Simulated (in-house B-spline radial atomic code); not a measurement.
# Db¹⁹⁺: binding energies from hole states

Wanted: ΔSCF binding energies of Db¹⁹⁺.

Program: in-house B-spline radial atomic code version 1. Level of theory: Dirac-Hartree-Fock, average of configuration, Fermi nucleus, basis-set limit. These are calculated values, not measurements, unless marked.

## Step 1: Starting point

* element: dubnium (Z = 105)
* charge: +19
* electrons: 86
* configuration: [Xe] 4f14 5d10 5f6 6s2
* Hamiltonian: Dirac-Coulomb
* nucleus: Fermi, rms radius 5.960 fm

The outer shells:

[Xe] 4f14 5d10 5f6 6s2
```
[Xe] core
4f [↑↓][↑↓][↑↓][↑↓][↑↓][↑↓][↑↓]
5d [↑↓][↑↓][↑↓][↑↓][↑↓]
5f [↑ ][↑ ][↑ ][↑ ][↑ ][↑ ][  ]
6s [↑↓]
```

The boxes draw the filling by Hund's rule, which heavy ions in jj coupling don't follow; these runs average over all states of the configuration.

The configuration is taken from the isoelectronic series, and need not be the lowest at this charge.

Input settings:

```ini
Z = 105
electrons = 86.0
configuration = [Xe] 4f14 5d10 5f6 6s2
hamiltonian = dirac
method = hf
spin_polarised = False
nucleus = fermi
rms_radius = 5.959947587995139
mass_number = 268
atomic_mass = 268.125669
speed_of_light = 137.035999084
```

The reference is known from an earlier run: -39578.080445 hartree in all. Up to eight levels, counted from the top:

| orbital | occupation | energy (eV) | <r> (bohr) |
| --- | --- | --- | --- |
| 5s1/2 | 2 | -1000.29 | 0.5133 |
| 5p1/2 | 2 | -902.14 | 0.5253 |
| 5p3/2 | 4 | -759.66 | 0.5974 |
| 5d3/2 | 4 | -611.62 | 0.6305 |
| 5d5/2 | 6 | -589.42 | 0.6525 |
| 6s1/2 | 2 | -441.19 | 0.9625 |
| 5f5/2 | 2.57143 | -419.19 | 0.7287 |
| 5f7/2 | 3.42857 | -414.68 | 0.7395 |

## Step 2: The 1s hole

The settings differ from step 1 so:

```diff
@@ -1,4 +1,4 @@
 Z = 105
-electrons = 86.0
-configuration = [Xe] 4f14 5d10 5f6 6s2
+electrons = 85.0
+configuration = 1s1 2s2 2p6 3s2 3p6 3d10 4s2 4p6 4d10 4f14 5s2 5p6 5d10 5f6 6s2
 hamiltonian = dirac
```

The program writes no log. Results of the run, from its result record (rounded, main fields):

```text
{
  "status": "converged",
  "scf [iteration, energy, orbital gradient]": [
    [1, -33545.7409972, 3.31],
    [2, -33600.3999937, 0.96],
    [3, -33610.7743034, 0.287],
    [4, -33611.5951498, 0.0967],
    [5, -33611.6590428, 0.0327],
    [6, -33611.6718574, 0.00293],
    [7, -33611.6719064, 0.000145],
    [8, -33611.6719065, 1.1e-05],
    [9, -33611.6719065, 3.5e-07]
  ],
  "energy [hartree]": {"total": -33611.6719065, "kinetic": 43814.0304228, "nuclear": -89377.6821583, "coulomb": 12436.9752202, "exact_exchange": -484.995391225},
  "breit [hartree]": {"gaunt": 37.40473, "retardation": -4.888745, "frequency_dependence": -1.050138},
  "qed [hartree]": {"self_energy": 40.05502, "uehling": -12.19886, "wichmann_kroll": 0.7377486},
  "recoil [hartree]": 0.03928972,
  "total_with_corrections [hartree]": -33551.5728655,
  "orbitals [hartree, bohr; first row names the columns]": [
    ["name", "occ", "eps", "<r>"],
    ["1s1/2", 1.0, -6050.4547, 0.011042],
    ["2s1/2", 2.0, -1219.4729, 0.045072],
    ["2p1/2", 2.0, -1190.1469, 0.035482],
    ["2p3/2", 4.0, -901.51959, 0.047645],
    ["3s1/2", 2.0, -337.94882, 0.11824],
    ["3p1/2", 2.0, -322.33895, 0.10969],
    ["3p3/2", 4.0, -252.90449, 0.13127],
    ["3d3/2", 4.0, -226.58322, 0.11229],
    ["3d5/2", 6.0, -213.79372, 0.11841],
    ["4s1/2", 2.0, -107.14027, 0.25373],
    ["4p1/2", 2.0, -99.360294, 0.24935],
    ["4p3/2", 4.0, -79.76261, 0.28837],
    ["4d3/2", 4.0, -66.980049, 0.28042],
    ["4d5/2", 6.0, -63.560963, 0.29144],
    ["4f5/2", 6.0, -46.632222, 0.27202],
    ["4f7/2", 8.0, -45.661422, 0.27719],
    ["5s1/2", 2.0, -38.69419, 0.50579],
    ["5p1/2", 2.0, -35.145555, 0.51561],
    ["5p3/2", 4.0, -29.626713, 0.58684],
    ["5d3/2", 4.0, -24.067685, 0.61719],
    ["5d5/2", 6.0, -23.194364, 0.63885],
    ["5f5/2", 2.5714, -16.7461, 0.70776],
    ["5f7/2", 3.4286, -16.563818, 0.71835],
    ["6s1/2", 2.0, -17.366773, 0.94203]
  ],
  "sum_r [bohr^k]": {"-1": 851.5082, "1": 28.24184, "2": 15.78072},
  "energy_minus_base [hartree]": 5966.40854,
  "energy_minus_base_with_corrections [hartree]": 5922.82471
}
```

Wall time 1.3 s (1 thread, shared host).

energy_minus_base is the energy less that of the reference run.

## Step 3: The 2s hole

The settings differ from step 2 so:

```diff
@@ -2,3 +2,3 @@
 electrons = 85.0
-configuration = 1s1 2s2 2p6 3s2 3p6 3d10 4s2 4p6 4d10 4f14 5s2 5p6 5d10 5f6 6s2
+configuration = 1s2 2s1 2p6 3s2 3p6 3d10 4s2 4p6 4d10 4f14 5s2 5p6 5d10 5f6 6s2
 hamiltonian = dirac
```

Main fields:

```text
{
  "status": "converged",
  "scf [iteration, energy, orbital gradient]": [
    [1, -38317.6069706, 3.31],
    [2, -38372.5801041, 0.945],
    [3, -38382.5753617, 0.286],
    [4, -38383.3745582, 0.0971],
    [5, -38383.4384438, 0.032],
    [6, -38383.450825, 0.00329],
    [7, -38383.4508659, 0.000144],
    [8, -38383.4508659, 1.01e-05],
    [9, -38383.4508659, 3.16e-07]
  ],
  "energy [hartree]": {"total": -38383.4508659, "kinetic": 50798.4954752, "nuclear": -101272.25376, "coulomb": 12632.9096033, "exact_exchange": -542.602184574},
  "breit [hartree]": {"gaunt": 64.6666, "retardation": -6.681212, "frequency_dependence": -1.969717},
  "qed [hartree]": {"self_energy": 58.1244, "uehling": -18.17585, "wichmann_kroll": 1.105987},
  "recoil [hartree]": 0.04037888,
  "total_with_corrections [hartree]": -38286.3402721,
  "orbitals [hartree, bohr; first row names the columns]": [
    ["name", "occ", "eps", "<r>"],
    ["1s1/2", 2.0, -5992.9034, 0.01106],
    ["2s1/2", 1.0, -1212.4855, 0.045434],
    ["2p1/2", 2.0, -1175.5916, 0.035829],
    ["2p3/2", 4.0, -894.47594, 0.047916],
    ["3s1/2", 2.0, -336.05829, 0.11864],
    ["3p1/2", 2.0, -319.88474, 0.11033],
    ["3p3/2", 4.0, -251.7805, 0.13171],
    ["3d3/2", 4.0, -226.33834, 0.1125],
    ["3d5/2", 6.0, -213.67707, 0.11857],
    ["4s1/2", 2.0, -106.65733, 0.25452],
    ["4p1/2", 2.0, -98.730616, 0.25046],
    ["4p3/2", 4.0, -79.480177, 0.28912],
    ["4d3/2", 4.0, -66.926119, 0.28071],
    ["4d5/2", 6.0, -63.543086, 0.29163],
    ["4f5/2", 6.0, -46.726872, 0.27177],
    ["4f7/2", 8.0, -45.753405, 0.27693],
    ["5s1/2", 2.0, -38.560258, 0.50717],
    ["5p1/2", 2.0, -34.976274, 0.5176],
    ["5p3/2", 4.0, -29.551755, 0.58809],
    ["5d3/2", 4.0, -24.057335, 0.61759],
    ["5d5/2", 6.0, -23.192486, 0.63905],
    ["5f5/2", 2.5714, -16.768344, 0.70692],
    ["5f7/2", 3.4286, -16.585003, 0.7175],
    ["6s1/2", 2.0, -17.323216, 0.94425]
  ],
  "sum_r [bohr^k]": {"-1": 964.9287, "1": 28.23508, "2": 15.8023},
  "energy_minus_base [hartree]": 1194.62958,
  "energy_minus_base_with_corrections [hartree]": 1188.0573
}
```

Wall time 1.3 s (1 thread, shared host).

## Step 4: The 2p1/2 hole

In configurations, a minus sign after the shell means j = l − 1/2 and a plus sign j = l + 1/2; the count of electrons follows.

The settings differ from step 3 so:

```diff
@@ -2,3 +2,3 @@
 electrons = 85.0
-configuration = 1s2 2s1 2p6 3s2 3p6 3d10 4s2 4p6 4d10 4f14 5s2 5p6 5d10 5f6 6s2
+configuration = 1s2 2s2 2p-1 2p+4 3s2 3p6 3d10 4s2 4p6 4d10 4f14 5s2 5p6 5d10 5f6 6s2
 hamiltonian = dirac
```

Main fields:

```text
{
  "status": "converged",
  "scf [iteration, energy, orbital gradient]": [
    [1, -38355.030255, 3.37],
    [2, -38409.7327434, 0.949],
    [3, -38419.8302709, 0.286],
    [4, -38420.6351507, 0.097],
    [5, -38420.6989897, 0.0322],
    [6, -38420.711491, 0.00272],
    [7, -38420.7115307, 0.000139],
    [8, -38420.7115308, 1.16e-05],
    [9, -38420.7115308, 3.61e-07]
  ],
  "energy [hartree]": {"total": -38420.7115308, "kinetic": 50849.1400963, "nuclear": -101324.335781, "coulomb": 12598.4391503, "exact_exchange": -543.954996313},
  "breit [hartree]": {"gaunt": 61.9256, "retardation": -6.480981, "frequency_dependence": -1.952766},
  "qed [hartree]": {"self_energy": 61.44683, "uehling": -19.21878, "wichmann_kroll": 1.159417},
  "recoil [hartree]": 0.04519317,
  "total_with_corrections [hartree]": -38323.7870132,
  "orbitals [hartree, bohr; first row names the columns]": [
    ["name", "occ", "eps", "<r>"],
    ["1s1/2", 2.0, -6000.4785, 0.01105],
    ["2s1/2", 2.0, -1212.5932, 0.045281],
    ["2p1/2", 1.0, -1180.5796, 0.03594],
    ["2p3/2", 4.0, -897.41015, 0.047833],
    ["3s1/2", 2.0, -336.71945, 0.11856],
    ["3p1/2", 2.0, -319.80261, 0.11021],
    ["3p3/2", 4.0, -252.15746, 0.13157],
    ["3d3/2", 4.0, -226.28546, 0.1125],
    ["3d5/2", 6.0, -213.83366, 0.11847],
    ["4s1/2", 2.0, -106.81745, 0.25428],
    ["4p1/2", 2.0, -98.718338, 0.25043],
    ["4p3/2", 4.0, -79.573754, 0.28888],
    ["4d3/2", 4.0, -66.91021, 0.28072],
    ["4d5/2", 6.0, -63.580573, 0.29147],
    ["4f5/2", 6.0, -46.702094, 0.27183],
    ["4f7/2", 8.0, -45.730874, 0.27698],
    ["5s1/2", 2.0, -38.603747, 0.50674],
    ["5p1/2", 2.0, -34.972074, 0.5176],
    ["5p3/2", 4.0, -29.576599, 0.58768],
    ["5d3/2", 4.0, -24.052289, 0.61766],
    ["5d5/2", 6.0, -23.20113, 0.6388],
    ["5f5/2", 2.5714, -16.762387, 0.70715],
    ["5f7/2", 3.4286, -16.579502, 0.7177],
    ["6s1/2", 2.0, -17.337108, 0.94353]
  ],
  "sum_r [bohr^k]": {"-1": 965.4544, "1": 28.23709, "2": 15.79595},
  "energy_minus_base [hartree]": 1157.36891,
  "energy_minus_base_with_corrections [hartree]": 1150.61056
}
```

Run time: 1.3 s. Hardware: 1 thread, shared host.

## Step 5: The 2p3/2 hole

The settings differ from step 4 so:

```diff
@@ -2,3 +2,3 @@
 electrons = 85.0
-configuration = 1s2 2s2 2p-1 2p+4 3s2 3p6 3d10 4s2 4p6 4d10 4f14 5s2 5p6 5d10 5f6 6s2
+configuration = 1s2 2s2 2p-2 2p+3 3s2 3p6 3d10 4s2 4p6 4d10 4f14 5s2 5p6 5d10 5f6 6s2
 hamiltonian = dirac
```

Main fields:

```text
{
  "status": "converged",
  "scf [iteration, energy, orbital gradient]": [
    [1, -38633.0251119, 3.31],
    [2, -38687.9827039, 0.944],
    [3, -38697.9486254, 0.286],
    [4, -38698.7459237, 0.097],
    [5, -38698.8097534, 0.0319],
    [6, -38698.8220991, 0.0032],
    [7, -38698.8221398, 0.000141],
    [8, -38698.8221398, 1.05e-05],
    [9, -38698.8221398, 3.24e-07]
  ],
  "energy [hartree]": {"total": -38698.8221398, "kinetic": 52030.977047, "nuclear": -102825.820712, "coulomb": 12646.0516117, "exact_exchange": -550.030086155},
  "breit [hartree]": {"gaunt": 64.82537, "retardation": -6.463393, "frequency_dependence": -1.501302},
  "qed [hartree]": {"self_energy": 61.74716, "uehling": -19.51136, "wichmann_kroll": 1.180752},
  "recoil [hartree]": 0.04323981,
  "total_with_corrections [hartree]": -38598.5016757,
  "orbitals [hartree, bohr; first row names the columns]": [
    ["name", "occ", "eps", "<r>"],
    ["1s1/2", 2.0, -5990.4251, 0.011056],
    ["2s1/2", 2.0, -1209.9284, 0.045338],
    ["2p1/2", 2.0, -1175.8488, 0.035852],
    ["2p3/2", 3.0, -895.40653, 0.048094],
    ["3s1/2", 2.0, -336.2699, 0.11868],
    ["3p1/2", 2.0, -319.79155, 0.11036],
    ["3p3/2", 4.0, -251.59226, 0.13164],
    ["3d3/2", 4.0, -226.35996, 0.1125],
    ["3d5/2", 6.0, -213.52023, 0.11865],
    ["4s1/2", 2.0, -106.70621, 0.25447],
    ["4p1/2", 2.0, -98.708442, 0.2505],
    ["4p3/2", 4.0, -79.436496, 0.28921],
    ["4d3/2", 4.0, -66.935992, 0.2807],
    ["4d5/2", 6.0, -63.51105, 0.29174],
    ["4f5/2", 6.0, -46.735685, 0.27175],
    ["4f7/2", 8.0, -45.760042, 0.27692],
    ["5s1/2", 2.0, -38.573718, 0.50706],
    ["5p1/2", 2.0, -34.970533, 0.51767],
    ["5p3/2", 4.0, -29.53991, 0.58828],
    ["5d3/2", 4.0, -24.060118, 0.61754],
    ["5d5/2", 6.0, -23.184718, 0.63924],
    ["5f5/2", 2.5714, -16.770136, 0.70684],
    ["5f7/2", 3.4286, -16.586319, 0.71746],
    ["6s1/2", 2.0, -17.327731, 0.94402]
  ],
  "sum_r [bohr^k]": {"-1": 979.7595, "1": 28.23485, "2": 15.80349},
  "energy_minus_base [hartree]": 879.258305,
  "energy_minus_base_with_corrections [hartree]": 875.895899
}
```

Run time: 1.3 s. Hardware: 1 thread, shared host.

## Step 6: The 3s hole

The settings differ from step 5 so:

```diff
@@ -2,3 +2,3 @@
 electrons = 85.0
-configuration = 1s2 2s2 2p-2 2p+3 3s2 3p6 3d10 4s2 4p6 4d10 4f14 5s2 5p6 5d10 5f6 6s2
+configuration = 1s2 2s2 2p6 3s1 3p6 3d10 4s2 4p6 4d10 4f14 5s2 5p6 5d10 5f6 6s2
 hamiltonian = dirac
```

Main fields:

```text
{
  "status": "converged",
  "scf [iteration, energy, orbital gradient]": [
    [1, -39184.1196542, 3.31],
    [2, -39239.4924184, 0.914],
    [3, -39248.7394619, 0.284],
    [4, -39249.4945252, 0.0971],
    [5, -39249.5578993, 0.0304],
    [6, -39249.5693796, 0.00706],
    [7, -39249.5694593, 0.000157],
    [8, -39249.5694594, 8.58e-06],
    [9, -39249.5694594, 3.34e-07]
  ],
  "energy [hartree]": {"total": -39249.5694594, "kinetic": 52356.803482, "nuclear": -103814.968275, "coulomb": 12769.6411898, "exact_exchange": -561.045855726},
  "breit [hartree]": {"gaunt": 67.93351, "retardation": -6.998924, "frequency_dependence": -1.916845},
  "qed [hartree]": {"self_energy": 61.1816, "uehling": -19.16535, "wichmann_kroll": 1.161967},
  "recoil [hartree]": 0.04166608,
  "total_with_corrections [hartree]": -39147.3318419,
  "orbitals [hartree, bohr; first row names the columns]": [
    ["name", "occ", "eps", "<r>"],
    ["1s1/2", 2.0, -5978.6585, 0.011059],
    ["2s1/2", 2.0, -1203.2436, 0.045465],
    ["2p1/2", 2.0, -1166.9035, 0.035958],
    ["2p3/2", 4.0, -887.99885, 0.04808],
    ["3s1/2", 1.0, -334.84676, 0.11941],
    ["3p1/2", 2.0, -317.11383, 0.11088],
    ["3p3/2", 4.0, -249.77933, 0.13237],
    ["3d3/2", 4.0, -224.37266, 0.11324],
    ["3d5/2", 6.0, -212.01179, 0.11928],
    ["4s1/2", 2.0, -106.26973, 0.25501],
    ["4p1/2", 2.0, -98.300978, 0.25133],
    ["4p3/2", 4.0, -79.16397, 0.29001],
    ["4d3/2", 4.0, -66.636804, 0.28177],
    ["4d5/2", 6.0, -63.306714, 0.2926],
    ["4f5/2", 6.0, -46.790268, 0.27207],
    ["4f7/2", 8.0, -45.826749, 0.27716],
    ["5s1/2", 2.0, -38.470854, 0.50818],
    ["5p1/2", 2.0, -34.874047, 0.51895],
    ["5p3/2", 4.0, -29.474478, 0.5895],
    ["5d3/2", 4.0, -23.993803, 0.61925],
    ["5d5/2", 6.0, -23.140974, 0.64053],
    ["5f5/2", 2.5714, -16.782782, 0.70673],
    ["5f7/2", 3.4286, -16.601137, 0.71719],
    ["6s1/2", 2.0, -17.295696, 0.94568]
  ],
  "sum_r [bohr^k]": {"-1": 989.1706, "1": 28.22176, "2": 15.8424},
  "energy_minus_base [hartree]": 328.510986,
  "energy_minus_base_with_corrections [hartree]": 327.065733
}
```

Wall time 1.3 s (1 thread, shared host).

## Step 7: The 3p1/2 hole

The settings differ from step 6 so:

```diff
@@ -2,3 +2,3 @@
 electrons = 85.0
-configuration = 1s2 2s2 2p6 3s1 3p6 3d10 4s2 4p6 4d10 4f14 5s2 5p6 5d10 5f6 6s2
+configuration = 1s2 2s2 2p6 3s2 3p-1 3p+4 3d10 4s2 4p6 4d10 4f14 5s2 5p6 5d10 5f6 6s2
 hamiltonian = dirac
```

Main fields:

```text
{
  "status": "converged",
  "scf [iteration, energy, orbital gradient]": [
    [1, -39201.3057719, 3.31],
    [2, -39256.6151083, 0.992],
    [3, -39265.9560791, 0.284],
    [4, -39266.7166146, 0.0969],
    [5, -39266.7799621, 0.0322],
    [6, -39266.7915673, 0.00639],
    [7, -39266.7916381, 0.000157],
    [8, -39266.7916382, 8.77e-06],
    [9, -39266.7916382, 3.16e-07]
  ],
  "energy [hartree]": {"total": -39266.7916382, "kinetic": 52381.202173, "nuclear": -103844.197223, "coulomb": 12757.9031057, "exact_exchange": -561.699693678},
  "breit [hartree]": {"gaunt": 67.38648, "retardation": -6.965122, "frequency_dependence": -1.939455},
  "qed [hartree]": {"self_energy": 61.93296, "uehling": -19.40775, "wichmann_kroll": 1.174032},
  "recoil [hartree]": 0.04284432,
  "total_with_corrections [hartree]": -39164.5676484,
  "orbitals [hartree, bohr; first row names the columns]": [
    ["name", "occ", "eps", "<r>"],
    ["1s1/2", 2.0, -5980.1664, 0.011058],
    ["2s1/2", 2.0, -1204.2122, 0.045423],
    ["2p1/2", 2.0, -1167.1181, 0.035986],
    ["2p3/2", 4.0, -888.65956, 0.048069],
    ["3s1/2", 2.0, -334.25972, 0.11909],
    ["3p1/2", 1.0, -318.14916, 0.11119],
    ["3p3/2", 4.0, -250.36679, 0.13226],
    ["3d3/2", 4.0, -224.159, 0.1132],
    ["3d5/2", 6.0, -212.33372, 0.1192],
    ["4s1/2", 2.0, -106.40755, 0.25504],
    ["4p1/2", 2.0, -98.197533, 0.25118],
    ["4p3/2", 4.0, -79.222034, 0.28989],
    ["4d3/2", 4.0, -66.644074, 0.2817],
    ["4d5/2", 6.0, -63.337944, 0.29248],
    ["4f5/2", 6.0, -46.755274, 0.27217],
    ["4f7/2", 8.0, -45.843916, 0.277],
    ["5s1/2", 2.0, -38.50199, 0.50791],
    ["5p1/2", 2.0, -34.850443, 0.51912],
    ["5p3/2", 4.0, -29.487642, 0.58928],
    ["5d3/2", 4.0, -23.995329, 0.61918],
    ["5d5/2", 6.0, -23.147442, 0.64034],
    ["5f5/2", 2.5714, -16.775596, 0.707],
    ["5f7/2", 3.4286, -16.604087, 0.71698],
    ["6s1/2", 2.0, -17.305195, 0.9452]
  ],
  "sum_r [bohr^k]": {"-1": 989.4561, "1": 28.22295, "2": 15.8371},
  "energy_minus_base [hartree]": 311.288807,
  "energy_minus_base_with_corrections [hartree]": 309.829926
}
```

Run time: 1.3 s. Hardware: 1 thread, shared host.

[end of part 1 of 2]
